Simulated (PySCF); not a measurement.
# C4H5GaS: NMR shifts at several levels of theory

Aim: compute the NMR shifts of C4H5GaS (`[GaH2][c]1cccs1`) at several levels, and see how far they spread and what each costs.

Programs: PySCF 2.14.0, with density-fitted response routines of our own. Each step states its level of theory. These are calculated values for one molecule in the gas phase, unless marked as measured. Atoms count from 0, in the outputs and in this text.

1 further run of the same task is left out (for a known fault of the program).

**1. The molecule as given**

11 atoms, charge 0, multiplicity 1; geometry from: GFN2-xTB. The atoms were then displaced at random by about 0.01 Å, so the start is not that level's minimum.

Bonds of the start (Å): Ga0–C1 2.01, C1–C2 1.38, C2–C3 1.36, C3–C4 1.36, C4–S5 1.72, S5–C1 1.75, Ga0–H6 1.58, Ga0–H7 1.54, C2–H8 1.09, C3–H9 1.11, C4–H10 1.08.

**2. Optimising the geometry at PBE0-D3(BJ)/def2-SVP**

Job settings and geometry (Å):

```
{"job": {"xc": "PBE0", "basis": "def2-SVP", "d3": "d3bj", "grid": 1, "shake": 0.01, "kind": "geom"}, "charge": 0, "multiplicity": 1}
Ga     2.510610     0.282180     0.010310
C      0.509440     0.151400    -0.030630
C     -0.338270    -0.893280     0.260300
C     -1.654190    -0.586300     0.109580
C     -1.894460     0.682170    -0.312230
S     -0.422210     1.549510    -0.512410
H      3.191040     1.654050    -0.397770
H      3.399530    -0.906330     0.428210
H      0.051810    -1.847660     0.610710
H     -2.484590    -1.291840     0.311270
H     -2.830610     1.180280    -0.493010
```

Run with:

```bash
OMP_NUM_THREADS=1 python probes_run.py task.json out
```

This one command runs all jobs of the session in turn.

The program printed:

```text
step   0  E = -2477.39743038  max force = 0.064118
step   1  E = -2477.40365022  max force = 0.009186
step   2  E = -2477.40383493  max force = 0.004862
step   3  E = -2477.40377438  max force = 0.007818
step   4  E = -2477.40391959  max force = 0.000625
step   5  E = -2477.40392119  max force = 0.000230
optimisation converged
```

Run time: 37 s. Hardware: 1 thread of Arm Neoverse V2, shared host; peak memory 0.55 GiB.

The steps of the relaxation: (the energy doesn't fall at every step)

```tsv
step	energy from step 0 (eV)	largest force component (eV/Å)
0	0.0000	3.2971
1	-0.1693	0.4724
2	-0.1743	0.2500
3	-0.1726	0.4020
4	-0.1766	0.0321
5	-0.1766	0.0118
```

Distances of close pairs at the start and the end, largest changes first:

```tsv
bond	before (Å)	after (Å)	change (Å)
Ga0–C1	2.006	1.937	-0.069
C2–C3	1.360	1.418	+0.058
Ga0–H7	1.542	1.568	+0.026
C1–S5	1.748	1.729	-0.018
Ga0–H6	1.585	1.567	-0.018
C3–H9	1.108	1.091	-0.017
C3–C4	1.358	1.375	+0.017
C4–H10	1.076	1.090	+0.014
```

The next job starts from the end point, and lists it.

```tsv
at the end point	value
point group (found at 0.08 Å tolerance)	Cs
rotational constants (GHz, main isotopes)	5.258, 1.108, 0.915
dipole moment (D)	1.13
```

**3. Shielding tensors: PBE0/pcSseg-1**

Job settings and geometry (Å):

```
{"job": {"kind": "nmr", "xc": "PBE0", "basis": "pcSseg-1", "pop": false}, "charge": 0, "multiplicity": 1}
Ga     2.483303     0.263791     0.012493
C      0.547843     0.213294    -0.048052
C     -0.282008    -0.854058     0.260793
C     -1.662994    -0.570128     0.113618
C     -1.884675     0.719818    -0.308619
S     -0.416519     1.568439    -0.521914
H      3.237981     1.579436    -0.379932
H      3.219943    -1.044992     0.462244
H      0.103592    -1.822311     0.587605
H     -2.464363    -1.283857     0.310231
H     -2.841962     1.203552    -0.502571
```

With the program's defaults for keys left out, this is: GIAO PBE0/pcSseg-1 NMR shielding, non-relativistic, gas phase.

The program printed:

```text
coarse grid: 46816 points
cycle   1  E = -2477.5489917695  dE =  3.488e-01  |g| = 9.852e-01  |ddm| = 3.490e+00
cycle   2  E = -2477.4705861613  dE =  7.841e-02  |g| = 1.186e+00  |ddm| = 1.182e+00
cycle   3  E = -2477.6294257679  dE = -1.588e-01  |g| = 1.394e-01  |ddm| = 8.430e-01
cycle   4  E = -2477.6333105437  dE = -3.885e-03  |g| = 7.951e-02  |ddm| = 2.439e-01
cycle   5  E = -2477.6348946950  dE = -1.584e-03  |g| = 9.809e-03  |ddm| = 8.629e-02
cycle   6  E = -2477.6349136881  dE = -1.899e-05  |g| = 5.328e-03  |ddm| = 1.372e-02
cycle   7  E = -2477.6349205608  dE = -6.873e-06  |g| = 1.067e-03  |ddm| = 4.897e-03
final grid: 96728 points
cycle   8  E = -2477.6349555727  dE =  7.512e-07  |g| = 1.954e-03  |ddm| = 2.783e-03
cycle   9  E = -2477.6349521829  dE =  3.390e-06  |g| = 3.986e-03  |ddm| = 5.491e-03
cycle  10  E = -2477.6349566230  dE = -4.440e-06  |g| = 1.196e-04  |ddm| = 3.761e-03
cycle  11  E = -2477.6349566266  dE = -3.643e-09  |g| = 2.124e-05  |ddm| = 1.437e-04
cycle  12  E = -2477.6349566267  dE = -1.055e-10  |g| = 6.493e-06  |ddm| = 2.767e-05
converged SCF energy = -2477.6349566267

GIAO shielding tensors (ppm)
atom      isotropic    diamagn.    paramagn.     s11        s22        s33       span
  0 Ga    1227.671    2636.777   -1409.107   1074.766   1208.885   1399.360    324.595
  1 C       30.539     261.016    -230.477    -55.197     -8.127    154.942    210.139
  2 C       37.783     251.653    -213.870    -48.773     22.968    139.153    187.925
  3 C       51.399     253.421    -202.022    -33.651     38.712    149.136    182.786
  4 C       40.028     261.533    -221.505    -56.716     34.606    142.196    198.912
  5 S      230.269    1057.044    -826.775     93.316    212.969    384.521    291.206
  6 H       25.307      26.980      -1.673     20.040     21.062     34.819     14.779
  7 H       25.238      27.192      -1.954     20.162     20.591     34.960     14.798
  8 H       23.474      31.458      -7.984     19.720     23.176     27.526      7.806
  9 H       23.827      30.147      -6.321     20.658     24.221     26.601      5.943
 10 H       23.516      30.210      -6.694     20.786     23.284     26.477      5.691
```

It took 12 s on 1 thread of Arm Neoverse V2, shared host; peak memory 1 GiB.

Shifts follow as δ = σ(reference) − σ, with reference shieldings (ppm) from runs at the same level and on the same kind of geometry: 1H TMS 31.27, 13C TMS 184.4, 33S CS2 496, 71Ga GaH4- 1710. The references are single molecules in the gas phase. Shifts against hydride references such as AlH4− lie on their own scale. Atoms listed in one row are averaged.

```tsv
atoms	environment	σ (ppm)	δ (ppm)
C1	substituted aromatic carbon next to the ring sulfur	30.5	153.9
C2	aromatic CH	37.8	146.6
C4	aromatic CH next to the ring sulfur	40.0	144.4
C3	aromatic CH	51.4	133.0
H8	hydrogen on an aromatic CH	23.47	7.79
H10	hydrogen on an aromatic CH next to the ring sulfur	23.52	7.75
H9	hydrogen on an aromatic CH	23.83	7.44
H6, H7	hydrogen on a Ga bonded to C	25.27	5.99
Ga0	Ga bonded to C, 2 H	1228	483
S5	aromatic ring sulfur	230	265
```

Ring of atoms C1, C2, C3, C4, S5: NICS(0) -12.8, NICS(1) -12.4, NICS(1)zz -29.9 ppm (means of both faces).

**4. Shielding tensors: mPW1PW91/pcSseg-1**

Same as in step 3 but for these lines:

```diff
@@ -1,2 +1,2 @@
-{"job": {"kind": "nmr", "xc": "PBE0", "basis": "pcSseg-1", "pop": false}, "charge": 0, "multiplicity": 1}
+{"job": {"kind": "nmr", "xc": "mPW1PW91", "basis": "pcSseg-1", "pop": false}, "charge": 0, "multiplicity": 1}
 Ga     2.483303     0.263791     0.012493
```

Level: GIAO mPW1PW91/pcSseg-1 NMR shielding, non-relativistic, gas phase.

The program printed:

```text
coarse grid: 46816 points
cycle   1  E = -2478.2713855050  dE =  3.494e-01  |g| = 9.729e-01  |ddm| = 3.488e+00
cycle   2  E = -2478.1938547176  dE =  7.753e-02  |g| = 1.174e+00  |ddm| = 1.173e+00
cycle   3  E = -2478.3509690325  dE = -1.571e-01  |g| = 1.382e-01  |ddm| = 8.383e-01
cycle   4  E = -2478.3547865644  dE = -3.818e-03  |g| = 7.885e-02  |ddm| = 2.418e-01
cycle   5  E = -2478.3563426498  dE = -1.556e-03  |g| = 9.799e-03  |ddm| = 8.555e-02
cycle   6  E = -2478.3563614113  dE = -1.876e-05  |g| = 5.390e-03  |ddm| = 1.373e-02
cycle   7  E = -2478.3563684506  dE = -7.039e-06  |g| = 1.083e-03  |ddm| = 4.959e-03
final grid: 96728 points
cycle   8  E = -2478.3563853786  dE =  7.890e-07  |g| = 2.006e-03  |ddm| = 2.906e-03
cycle   9  E = -2478.3563817998  dE =  3.579e-06  |g| = 4.094e-03  |ddm| = 5.628e-03
cycle  10  E = -2478.3563864875  dE = -4.688e-06  |g| = 1.127e-04  |ddm| = 3.853e-03
cycle  11  E = -2478.3563864906  dE = -3.141e-09  |g| = 2.402e-05  |ddm| = 1.381e-04
cycle  12  E = -2478.3563864908  dE = -1.619e-10  |g| = 7.368e-06  |ddm| = 3.362e-05
converged SCF energy = -2478.3563864908

GIAO shielding tensors (ppm)
atom      isotropic    diamagn.    paramagn.     s11        s22        s33       span
  0 Ga    1223.788    2636.938   -1413.149   1072.164   1204.616   1394.583    322.419
  1 C       29.493     261.212    -231.719    -56.230     -9.290    154.000    210.230
  2 C       36.772     251.660    -214.888    -50.307     22.175    138.448    188.755
  3 C       50.432     253.293    -202.861    -34.822     37.838    148.282    183.104
  4 C       38.845     261.395    -222.549    -58.203     33.445    141.295    199.498
  5 S      226.352    1057.202    -830.850     88.460    210.213    380.383    291.924
  6 H       25.387      27.036      -1.649     20.119     21.143     34.899     14.781
  7 H       25.318      27.252      -1.935     20.236     20.675     35.042     14.805
  8 H       23.542      31.525      -7.984     19.815     23.215     27.595      7.780
  9 H       23.897      30.207      -6.310     20.751     24.287     26.655      5.904
 10 H       23.579      30.244      -6.664     20.875     23.328     26.535      5.659
```

It took 12 s on 1 thread of Arm Neoverse V2, shared host; peak memory 1 GiB.

In short: δ C1 154.1, C2 146.8, C4 144.7, C3 133.1, H8 7.78, H10 7.74 ppm.

**5. Nuclear shieldings: WP04/pcSseg-1**

Same as in step 4 but for these lines:

```diff
@@ -1,2 +1,2 @@
-{"job": {"kind": "nmr", "xc": "mPW1PW91", "basis": "pcSseg-1", "pop": false}, "charge": 0, "multiplicity": 1}
+{"job": {"kind": "nmr", "xc": "WP04", "basis": "pcSseg-1", "pop": false}, "charge": 0, "multiplicity": 1}
 Ga     2.483303     0.263791     0.012493
```

Method: GIAO WP04/pcSseg-1 NMR shielding, non-relativistic, gas phase.

The program printed:

```text
coarse grid: 46816 points
cycle   1  E = -2496.4912135371  dE =  2.488e-01  |g| = 6.623e-01  |ddm| = 3.494e+00
cycle   2  E = -2496.2957020371  dE =  1.955e-01  |g| = 1.049e+00  |ddm| = 1.471e+00
cycle   3  E = -2496.5739272432  dE = -2.782e-01  |g| = 1.855e-01  |ddm| = 1.165e+00
cycle   4  E = -2496.5818680852  dE = -7.941e-03  |g| = 8.975e-02  |ddm| = 3.134e-01
cycle   5  E = -2496.5839761111  dE = -2.108e-03  |g| = 2.541e-02  |ddm| = 1.141e-01
cycle   6  E = -2496.5841113502  dE = -1.352e-04  |g| = 1.012e-02  |ddm| = 2.596e-02
cycle   7  E = -2496.5841360517  dE = -2.470e-05  |g| = 2.090e-03  |ddm| = 9.271e-03
cycle   8  E = -2496.5841367595  dE = -7.078e-07  |g| = 1.226e-03  |ddm| = 2.606e-03
final grid: 96728 points
cycle   9  E = -2496.5841504558  dE =  2.090e-06  |g| = 3.002e-03  |ddm| = 4.007e-03
cycle  10  E = -2496.5841369794  dE =  1.348e-05  |g| = 7.513e-03  |ddm| = 9.383e-03
cycle  11  E = -2496.5841529944  dE = -1.601e-05  |g| = 2.169e-04  |ddm| = 6.742e-03
cycle  12  E = -2496.5841530039  dE = -9.499e-09  |g| = 3.934e-05  |ddm| = 1.807e-04
cycle  13  E = -2496.5841530043  dE = -4.111e-10  |g| = 7.994e-06  |ddm| = 4.283e-05
converged SCF energy = -2496.5841530043

GIAO shielding tensors (ppm)
atom      isotropic    diamagn.    paramagn.     s11        s22        s33       span
  0 Ga    1261.767    2642.583   -1380.817   1135.620   1261.363   1388.318    252.698
  1 C       14.256     261.562    -247.306    -69.177    -26.060    138.006    207.184
  2 C       26.008     252.971    -226.963    -64.473     14.805    127.691    192.163
  3 C       39.221     254.006    -214.786    -46.652     27.629    136.685    183.338
  4 C       26.389     261.537    -235.149    -71.600     21.930    128.836    200.436
  5 S      189.078    1060.831    -871.753     45.847    185.477    335.910    290.063
  6 H       26.455      28.109      -1.654     21.139     22.308     35.917     14.778
  7 H       26.396      28.394      -1.998     21.246     21.868     36.073     14.827
  8 H       24.126      32.313      -8.187     20.738     23.578     28.062      7.324
  9 H       24.495      30.584      -6.088     21.595     24.852     27.039      5.444
 10 H       24.129      30.330      -6.201     21.638     23.716     27.034      5.396
```

Run time: 12 s. Hardware: 1 thread of Arm Neoverse V2, shared host; peak memory 1 GiB.

Key values: δ C1 158.2, C2 146.4, C4 146.1, C3 133.2, H8 7.44, H10 7.43 ppm.

**6. NMR shieldings: B97-2/pcSseg-1**

Same as in step 5 but for these lines:

```diff
@@ -1,2 +1,2 @@
-{"job": {"kind": "nmr", "xc": "WP04", "basis": "pcSseg-1", "pop": false}, "charge": 0, "multiplicity": 1}
+{"job": {"kind": "nmr", "xc": "B97-2", "basis": "pcSseg-1", "pop": false}, "charge": 0, "multiplicity": 1}
 Ga     2.483303     0.263791     0.012493
```

Method: GIAO B97-2/pcSseg-1 NMR shielding, non-relativistic, gas phase.

The program printed:

```text
coarse grid: 46816 points
cycle   1  E = -2478.6101163364  dE =  3.143e-01  |g| = 8.687e-01  |ddm| = 3.482e+00
cycle   2  E = -2478.5283105022  dE =  8.181e-02  |g| = 1.080e+00  |ddm| = 1.146e+00
cycle   3  E = -2478.6770843065  dE = -1.488e-01  |g| = 1.506e-01  |ddm| = 8.544e-01
cycle   4  E = -2478.6820290929  dE = -4.945e-03  |g| = 8.147e-02  |ddm| = 2.606e-01
cycle   5  E = -2478.6836598965  dE = -1.631e-03  |g| = 1.086e-02  |ddm| = 8.871e-02
cycle   6  E = -2478.6836837271  dE = -2.383e-05  |g| = 5.802e-03  |ddm| = 1.495e-02
cycle   7  E = -2478.6836918254  dE = -8.098e-06  |g| = 1.193e-03  |ddm| = 5.317e-03
final grid: 96728 points
cycle   8  E = -2478.6836884426  dE =  1.141e-06  |g| = 2.343e-03  |ddm| = 3.281e-03
cycle   9  E = -2478.6836828701  dE =  5.572e-06  |g| = 5.009e-03  |ddm| = 6.884e-03
cycle  10  E = -2478.6836899738  dE = -7.104e-06  |g| = 1.223e-04  |ddm| = 4.772e-03
cycle  11  E = -2478.6836899772  dE = -3.396e-09  |g| = 2.649e-05  |ddm| = 1.412e-04
cycle  12  E = -2478.6836899774  dE = -1.965e-10  |g| = 7.908e-06  |ddm| = 3.556e-05
converged SCF energy = -2478.6836899774

GIAO shielding tensors (ppm)
atom      isotropic    diamagn.    paramagn.     s11        s22        s33       span
  0 Ga    1238.828    2637.913   -1399.086   1095.624   1222.114   1398.745    303.121
  1 C       33.331     260.793    -227.462    -50.374     -3.917    154.283    204.657
  2 C       40.437     251.669    -211.232    -44.620     26.841    139.092    183.712
  3 C       53.714     253.320    -199.605    -29.440     41.784    148.799    178.239
  4 C       42.733     261.206    -218.473    -51.559     37.891    141.867    193.426
  5 S      238.248    1057.641    -819.393    103.080    223.248    388.416    285.336
  6 H       25.518      27.217      -1.700     20.248     21.293     35.012     14.764
  7 H       25.451      27.436      -1.985     20.372     20.823     35.158     14.786
  8 H       23.640      31.643      -8.003     19.947     23.343     27.628      7.681
  9 H       23.995      30.286      -6.291     20.874     24.376     26.735      5.862
 10 H       23.689      30.306      -6.617     20.972     23.453     26.642      5.670
```

Run time: 11 s. Hardware: 1 thread of Arm Neoverse V2, shared host; peak memory 1 GiB.

This run: δ C1 150.4, C2 143.3, C4 141.0, C3 130.0, H8 7.74, H10 7.69 ppm.

**7. NMR shieldings: BHandHLYP/pcSseg-1**

Same as in step 6 but for these lines:

```diff
@@ -1,2 +1,2 @@
-{"job": {"kind": "nmr", "xc": "B97-2", "basis": "pcSseg-1", "pop": false}, "charge": 0, "multiplicity": 1}
+{"job": {"kind": "nmr", "xc": "BHandHLYP", "basis": "pcSseg-1", "pop": false}, "charge": 0, "multiplicity": 1}
 Ga     2.483303     0.263791     0.012493
```

Method: GIAO BHandHLYP/pcSseg-1 NMR shielding, non-relativistic, gas phase.

The program printed:

```text
coarse grid: 46816 points
cycle   1  E = -2478.0152129516  dE =  4.956e-01  |g| = 7.592e-01  |ddm| = 3.401e+00
cycle   2  E = -2478.0245569267  dE = -9.344e-03  |g| = 7.195e-01  |ddm| = 8.110e-01
cycle   3  E = -2478.0718994867  dE = -4.734e-02  |g| = 6.605e-02  |ddm| = 4.087e-01
cycle   4  E = -2478.0724557234  dE = -5.562e-04  |g| = 3.642e-02  |ddm| = 1.077e-01
cycle   5  E = -2478.0728177059  dE = -3.620e-04  |g| = 6.099e-03  |ddm| = 4.401e-02
cycle   6  E = -2478.0728277474  dE = -1.004e-05  |g| = 2.127e-03  |ddm| = 9.164e-03
cycle   7  E = -2478.0728289456  dE = -1.198e-06  |g| = 8.081e-04  |ddm| = 2.915e-03
final grid: 96728 points
cycle   8  E = -2478.0728386073  dE =  6.680e-08  |g| = 1.035e-03  |ddm| = 1.892e-03
cycle   9  E = -2478.0728383001  dE =  3.073e-07  |g| = 1.504e-03  |ddm| = 2.362e-03
cycle  10  E = -2478.0728389093  dE = -6.092e-07  |g| = 6.702e-05  |ddm| = 1.408e-03
cycle  11  E = -2478.0728389107  dE = -1.467e-09  |g| = 2.570e-05  |ddm| = 9.285e-05
cycle  12  E = -2478.0728389113  dE = -5.639e-10  |g| = 9.890e-06  |ddm| = 7.901e-05
converged SCF energy = -2478.0728389113

GIAO shielding tensors (ppm)
atom      isotropic    diamagn.    paramagn.     s11        s22        s33       span
  0 Ga    1296.536    2636.758   -1340.222   1164.235   1278.798   1446.576    282.341
  1 C       24.998     260.833    -235.835    -67.172    -15.373    157.539    224.712
  2 C       34.159     252.314    -218.155    -61.555     22.589    141.442    202.996
  3 C       49.377     254.021    -204.644    -41.780     39.077    150.833    192.613
  4 C       34.455     261.491    -227.037    -69.704     29.025    144.043    213.747
  5 S      232.833    1057.040    -824.207     78.679    227.953    391.868    313.189
  6 H       25.770      27.345      -1.575     20.358     21.572     35.379     15.021
  7 H       25.697      27.556      -1.859     20.447     21.112     35.531     15.084
  8 H       23.688      31.612      -7.924     19.850     23.277     27.938      8.087
  9 H       24.090      30.151      -6.061     20.767     24.377     27.126      6.359
 10 H       23.669      30.199      -6.530     20.928     23.438     26.640      5.712
```

Wall time 12 s (1 thread of Arm Neoverse V2, shared host); peak memory 1 GiB.

This run: δ C1 159.0, C2 149.8, C4 149.5, C3 134.6, H10 7.77, H8 7.75 ppm.

**8. Shielding tensors: CAM-B3LYP/pcSseg-1**

Same as in step 7 but for these lines:

```diff
@@ -1,2 +1,2 @@
-{"job": {"kind": "nmr", "xc": "BHandHLYP", "basis": "pcSseg-1", "pop": false}, "charge": 0, "multiplicity": 1}
+{"job": {"kind": "nmr", "xc": "CAM-B3LYP", "basis": "pcSseg-1", "pop": false}, "charge": 0, "multiplicity": 1}
 Ga     2.483303     0.263791     0.012493
```

With the program's defaults for keys left out, this is: GIAO CAM-B3LYP/pcSseg-1 NMR shielding, non-relativistic, gas phase.

The program printed:

```text
coarse grid: 46816 points
cycle   1  E = -2478.1821154938  dE =  4.687e-01  |g| = 9.568e-01  |ddm| = 3.405e+00
cycle   2  E = -2478.1710272628  dE =  1.109e-02  |g| = 1.011e+00  |ddm| = 9.567e-01
cycle   3  E = -2478.2585163667  dE = -8.749e-02  |g| = 6.787e-02  |ddm| = 5.213e-01
cycle   4  E = -2478.2590644910  dE = -5.481e-04  |g| = 3.092e-02  |ddm| = 9.655e-02
cycle   5  E = -2478.2593097808  dE = -2.453e-04  |g| = 7.420e-03  |ddm| = 3.797e-02
cycle   6  E = -2478.2593249641  dE = -1.518e-05  |g| = 2.185e-03  |ddm| = 1.095e-02
cycle   7  E = -2478.2593260725  dE = -1.108e-06  |g| = 9.110e-04  |ddm| = 3.179e-03
final grid: 96728 points
cycle   8  E = -2478.2593337948  dE =  1.357e-07  |g| = 1.226e-03  |ddm| = 1.974e-03
cycle   9  E = -2478.2593333665  dE =  4.283e-07  |g| = 1.790e-03  |ddm| = 2.589e-03
cycle  10  E = -2478.2593341855  dE = -8.191e-07  |g| = 8.347e-05  |ddm| = 1.548e-03
cycle  11  E = -2478.2593341875  dE = -1.939e-09  |g| = 1.918e-05  |ddm| = 9.024e-05
cycle  12  E = -2478.2593341879  dE = -4.002e-10  |g| = 1.060e-05  |ddm| = 6.476e-05
converged SCF energy = -2478.2593341879

GIAO shielding tensors (ppm)
atom      isotropic    diamagn.    paramagn.     s11        s22        s33       span
  0 Ga    1191.674    2636.887   -1445.213   1023.713   1153.020   1398.288    374.575
  1 C       22.263     260.599    -238.336    -66.297    -20.020    153.107    219.404
  2 C       32.365     251.879    -219.513    -59.905     18.913    138.088    197.993
  3 C       46.781     253.346    -206.565    -43.511     35.869    147.983    191.494
  4 C       33.026     261.284    -228.258    -70.357     28.551    140.884    211.242
  5 S      210.649    1057.542    -846.892     60.252    203.812    367.884    307.633
  6 H       25.342      27.185      -1.843     20.141     21.139     34.747     14.607
  7 H       25.278      27.412      -2.133     20.247     20.697     34.891     14.644
  8 H       23.630      31.582      -7.952     19.935     23.242     27.712      7.776
  9 H       24.001      30.128      -6.127     20.859     24.294     26.849      5.990
 10 H       23.623      30.091      -6.468     21.005     23.374     26.490      5.485
```

Wall time 17 s (1 thread of Arm Neoverse V2, shared host); peak memory 0.92 GiB.

This run: δ C1 160.2, C2 150.1, C4 149.4, C3 135.7, H10 7.71, H8 7.70 ppm.

(Continued in part 2 of 2.)
